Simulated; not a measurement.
# H on a two-dimensional sheet of Ta₂N of the M2X type: a line through an energy map, part 2 of 2

Aim: follow the energy of H on a two-dimensional sheet of Ta₂N of the M2X type (3 atoms of substrate and one adsorbate in a 1 × 1 cell) along one coordinate, height of H4 above the plane of Ta1, with the other held at position of H4 along the long diagonal of the hexagonal surface cell, from above Ta1 = 1.77 Å.

DFT PBE+D3(BJ), scalar-relativistic, plane waves, PAW. Earlier steps stand in the parts before.

## Step 9: The run at (1.77 Å, 3.07 Å)

The input, input.yaml:

```yaml
crystal:
  lattice:
    - [3.0708588097, 0.0, 0.0]
    - [-1.5354294049, 2.6594417407, 0.0]
    - [0.0, 0.0, 19.3570194332]
  atoms:
    - { symbol: Ta, position: [0.3333333333, 0.6666666667, 0.328409002] }
    - { symbol: Ta, position: [0.6666666667, 0.3333333333, 0.206643384] }
    - { symbol: "N", position: [0.0, 0.0, 0.267526193] }
    - { symbol: H, position: [0.6666666667, 0.3333333333, 0.4870077992], spin: 1.0 }
basis:
  ecutwfc: 420
kpoints:
  mp_grid: { grid: [9, 9, 1] }
hamiltonian:
  xc: pbe
  pseudopotentials: { kind: paw, paw: { folder: soft_1 } }
  dispersion: d3bj
scf:
  occupations: { method: gaussian, width: 0.1 }
output:
  forces: true
  eigenvalues: true
  populations: true
magnetization:
  spin_polarized: true
efield:
  axis: 3
  dipole_correction: true
  ramp_width: 0.04
```

Started as:

```bash
$ dft run input.yaml --threads 1 --pin off --max-ram 3072MiB --backend cpu --events-out ev --progress --plain --runs-dir out
```

Log, shortened:

```text
[...]
SCF converged after 15 iterations
Magnetization: 0.8577 μB (16.4288 up, 15.5712 down)
Absolute magnetization: 0.9947 μB (∫|ρ↑−ρ↓|, with the PAW one-centre terms)
Spin contamination: 0.1002 ħ² per cell (⟨S²⟩ above its minimum at these occupations)
Per-site moments (μB) at R_I (Å): [(0.008791028607092919, 0.8781771809795349), (0.023723180625009145, 0.8781771809795351), (0.006553301181485278, 0.8781771809795349), (0.7488585110027444, 1.2667292590166246)]
Free energy (F): -20264.496981 eV
[...]
E sigma→0 (E₀):  -20264.493776 eV
Entropy (-TS):   -0.006411 eV (-1.603 meV/atom)
Fermi energy:    1.298308 eV
Dipole field:    D = -0.044135 V/Å  (p = -0.038557 e·Å, saw-weighted, corrected)
Work function:   Φ+ = 5.6943 eV   Φ− = 4.8400 eV
Levels:          The Fermi level and band energies are counted from a zero that moves with the ramp; work functions are not
[...]
--- Forces (eV/Å), atoms counted from 1 ---
  atom   1  Ta     0.00000000     0.00000000     0.44323614
  atom   2  Ta     0.00000000    -0.00000000    -0.01805378
  atom   3  N     -0.00000000    -0.00000000     0.05223731
  atom   4  H     -0.00000000     0.00000000    -0.47747393
[...]
--- Band table (eV; the first three rows and the last of 24) ---
  k-point 0 ↑: bands = ["-67.3088", "-67.2448", "-34.3758", "-33.6753", "-33.4885", "-33.4885", "-33.4032", "-33.4032", "-16.2483", "-7.4978", "-5.3243", "-5.3243", "-2.4416", "-1.2300", "0.3649", "0.6874", "0.6874", "1.1673", "2.6290", "2.7450", "2.7450"]
[...]
--- Löwdin populations: 4 sites ---
  site symbol       q [e]    m [muB]
     0     Ta     12.5416    -0.0324
     1     Ta     12.5783     0.0598
     2      N      5.5626     0.0011
     3      H      1.0523     0.8322
  spilling = 0.008287 (of n_electrons = 32.000000)
```

It took 12 s on 1 thread of Arm Neoverse V2, shared host; peak memory 0.38 GiB.

Read from this run: work function 5.69 eV (top face), 4.84 eV (bottom face); dipole along +c -0.039 e·Å per cell.

## Step 10: Variant: preconditioner none

Changes to input.yaml since step 9:

```diff
@@ -20,2 +20,3 @@
   occupations: { method: gaussian, width: 0.1 }
+  mixing: { preconditioner: none }
 output:
@@ -23,3 +24,2 @@
   eigenvalues: true
-  populations: true
 magnetization:
```

Started as:

```bash
$ dft run input.yaml --threads 1 --pin off --max-ram 3072MiB --backend cpu --events-out ev --progress --plain --runs-dir out
```

Log, shortened:

```text
Warning: RAYON_NUM_THREADS=1 ignored (pool sized by the plan → 1); use --threads N
[...]
Pseudopotentials: kind: paw
Pseudopotential: Ta, paw, valence charge 13, recommended cutoff 420 eV (normal), <dir>
Pseudopotential: N, paw, valence charge 5, recommended cutoff 420 eV (normal), <dir>
Pseudopotential: H, paw, valence charge 1, recommended cutoff 420 eV (normal), <dir>
Functional definition: PBE
[...]
Crystal: 4 atoms, lattice volume = 158.084 Å³
Basis set: ecut = 420 eV, 3053 PW (Γ), exchange–correlation on 48×48×270 points (8 copies of the dense FFT grid, shifted against one another)
Bands: 21, of which v1, the nominal top of the filled ones, is band 16 counted from 1 (15 counted from 0)
Symmetry: 6 space group operations
k-points: 12 of 81 (time reversal used)
[...]
Starting moments: Σ|m| = 1 μB on 1 of 4 sites
[...]
Spin contamination: 0.1002 ħ² per cell (⟨S²⟩ above its minimum at these occupations)
Per-site moments (μB) at R_I (Å): [(0.008779606939818696, 0.8781771809795349), (0.02372490022277121, 0.8781771809795351), (0.006554825653651798, 0.8781771809795349), (0.7488497299855588, 1.2667292590166246)]
Free energy (F): -20264.496981 eV
[...]
E sigma→0 (E₀):  -20264.493775 eV
Entropy (-TS):   -0.006412 eV (-1.603 meV/atom)
Fermi energy:    1.298378 eV
Dipole field:    D = -0.044093 V/Å  (p = -0.038521 e·Å, saw-weighted, corrected)
Work function:   Φ+ = 5.6938 eV   Φ− = 4.8403 eV
Levels:          The Fermi level and band energies are counted from a zero that moves with the ramp; work functions are not
[...]
--- Forces (eV/Å), atoms counted from 1 ---
  atom   1  Ta     0.00000000     0.00000000     0.44318059
  atom   2  Ta    -0.00000000    -0.00000000    -0.01788704
  atom   3  N      0.00000000    -0.00000000     0.05227246
  atom   4  H      0.00000000     0.00000000    -0.47746390
[...]
--- Band table (eV; the first three rows and the last of 24) ---
[... band rows left out ...]
[...]
```

It took 9.3 s on 1 thread of Arm Neoverse V2, shared host; peak memory 0.37 GiB.

| run | ending | energy change | gap (eV) | abs. moment (μB) | force (eV/Å) | cycles | time |
| --- | --- | --- | --- | --- | --- | --- | --- |
| step 9 | converged | 0 | 0.00 | 0.99 | 0.48 | 15 | 12 s |
| variant | converged | 0.0 meV/atom | 0.00 | 0.99 | 0.48 | 16 | 9.3 s |

With the changed mixing the energy agrees within 0.5 meV/atom. Cost: 16 SCF cycles against 15.

## Step 11: Grid point (1.77 Å, 3.77 Å)

Changes to input.yaml since step 9:

```diff
@@ -9,3 +9,3 @@
     - { symbol: "N", position: [0.0, 0.0, 0.267526193] }
-    - { symbol: H, position: [0.6666666667, 0.3333333333, 0.4870077992], spin: 1.0 }
+    - { symbol: H, position: [0.6666666667, 0.3333333333, 0.5231703914], spin: 1.0 }
 basis:
```

Started as:

```bash
$ dft run input.yaml --threads 1 --pin off --max-ram 3072MiB --backend cpu --events-out ev --progress --plain --runs-dir out
```

Log, shortened:

```text
Warning: RAYON_NUM_THREADS=1 ignored (pool sized by the plan → 1); use --threads N
[...]
Pseudopotentials: kind: paw
Pseudopotential: Ta, paw, valence charge 13, recommended cutoff 420 eV (normal), <dir>
Pseudopotential: N, paw, valence charge 5, recommended cutoff 420 eV (normal), <dir>
Pseudopotential: H, paw, valence charge 1, recommended cutoff 420 eV (normal), <dir>
Functional definition: PBE
[...]
Crystal: 4 atoms, lattice volume = 158.084 Å³
Basis set: ecut = 420 eV, 3053 PW (Γ), exchange–correlation on 48×48×270 points (8 copies of the dense FFT grid, shifted against one another)
Bands: 21, of which v1, the nominal top of the filled ones, is band 16 counted from 1 (15 counted from 0)
Symmetry: 6 space group operations
k-points: 12 of 81 (time reversal used)
[...]
Starting moments: Σ|m| = 1 μB on 1 of 4 sites
[...]
Free energy (F): -20264.332462 eV
[...]
E sigma→0 (E₀):  -20264.330679 eV
Entropy (-TS):   -0.003567 eV (-0.892 meV/atom)
Fermi energy:    1.589402 eV
Dipole field:    D = -0.012973 V/Å  (p = -0.011334 e·Å, saw-weighted, corrected)
Work function:   Φ+ = 5.0460 eV   Φ− = 4.7950 eV
Levels:          The Fermi level and band energies are counted from a zero that moves with the ramp; work functions are not
[...]
--- Forces (eV/Å), atoms counted from 1 ---
  atom   1  Ta     0.00000000     0.00000000     0.06501519
  atom   2  Ta     0.00000000    -0.00000000     0.02374183
  atom   3  N     -0.00000000     0.00000000     0.01413291
  atom   4  H      0.00000000     0.00000000    -0.10283465
[...]
--- Band table (eV; the first three rows and the last of 24) ---
[... band rows left out ...]
[...]
--- Löwdin populations: 4 sites ---
  site symbol       q [e]    m [muB]
     0     Ta     12.5711    -0.0259
     1     Ta     12.5786    -0.0026
     2      N      5.5703    -0.0029
     3      H      1.0092     0.9733
  spilling = 0.008465 (of n_electrons = 32.000000)
```

Wall time 11 s (1 thread of Arm Neoverse V2, shared host); peak memory 0.38 GiB.

From the log: work function 5.05 eV (top face), 4.79 eV (bottom face); dipole along +c -0.011 e·Å per cell.

## Step 12: The line in numbers

This closing draws on all 2 parts.

```
height of H4 above the plane of Ta1 (Å)  step  energy (eV)  slope (eV per Å)  magnetic moment (μB per cell)  work function of the top face (eV)  dipole moment (e·Å)
                                   0.51     3         0.49             −1.84                           0.00                                4.09                0.035
                                   0.93     4         0.00             −0.38                           0.00                                3.96                0.040
                                   1.34     5         0.17              1.13                           0.00                                4.29                0.025
                                   1.76     6         0.82              1.91                           0.00                                4.88                0.000
                                   2.17     7         1.68              2.14                           0.00                                5.46               −0.026
                                   2.57     8         2.47              1.72                           0.15                                5.78               −0.043
                                   3.07     9         2.98              0.48                           0.86                                5.69               −0.039
                                   3.77    11         3.14              0.10                           0.94                                5.05               −0.011
```

Energies count from the lowest point of the line. Slopes come from the forces (and the stress, where the cell changes), not from differences of energies.

| run | outcome |
| --- | --- |
| step 10, run with preconditioner none (against step 9) | 0.0 meV/atom |

The lowest point of the line is at 0.93 Å. The highest point computed, at 3.77 Å, lies 3.14 eV above the lowest. This is one cut through a surface in two coordinates; it holds the lowest point sampled, which need not be a minimum. The host is rigid and the atom is kept to this plane, so wells and barriers of the map are not those of diffusion. The runs treat Ta without spin-orbit coupling.
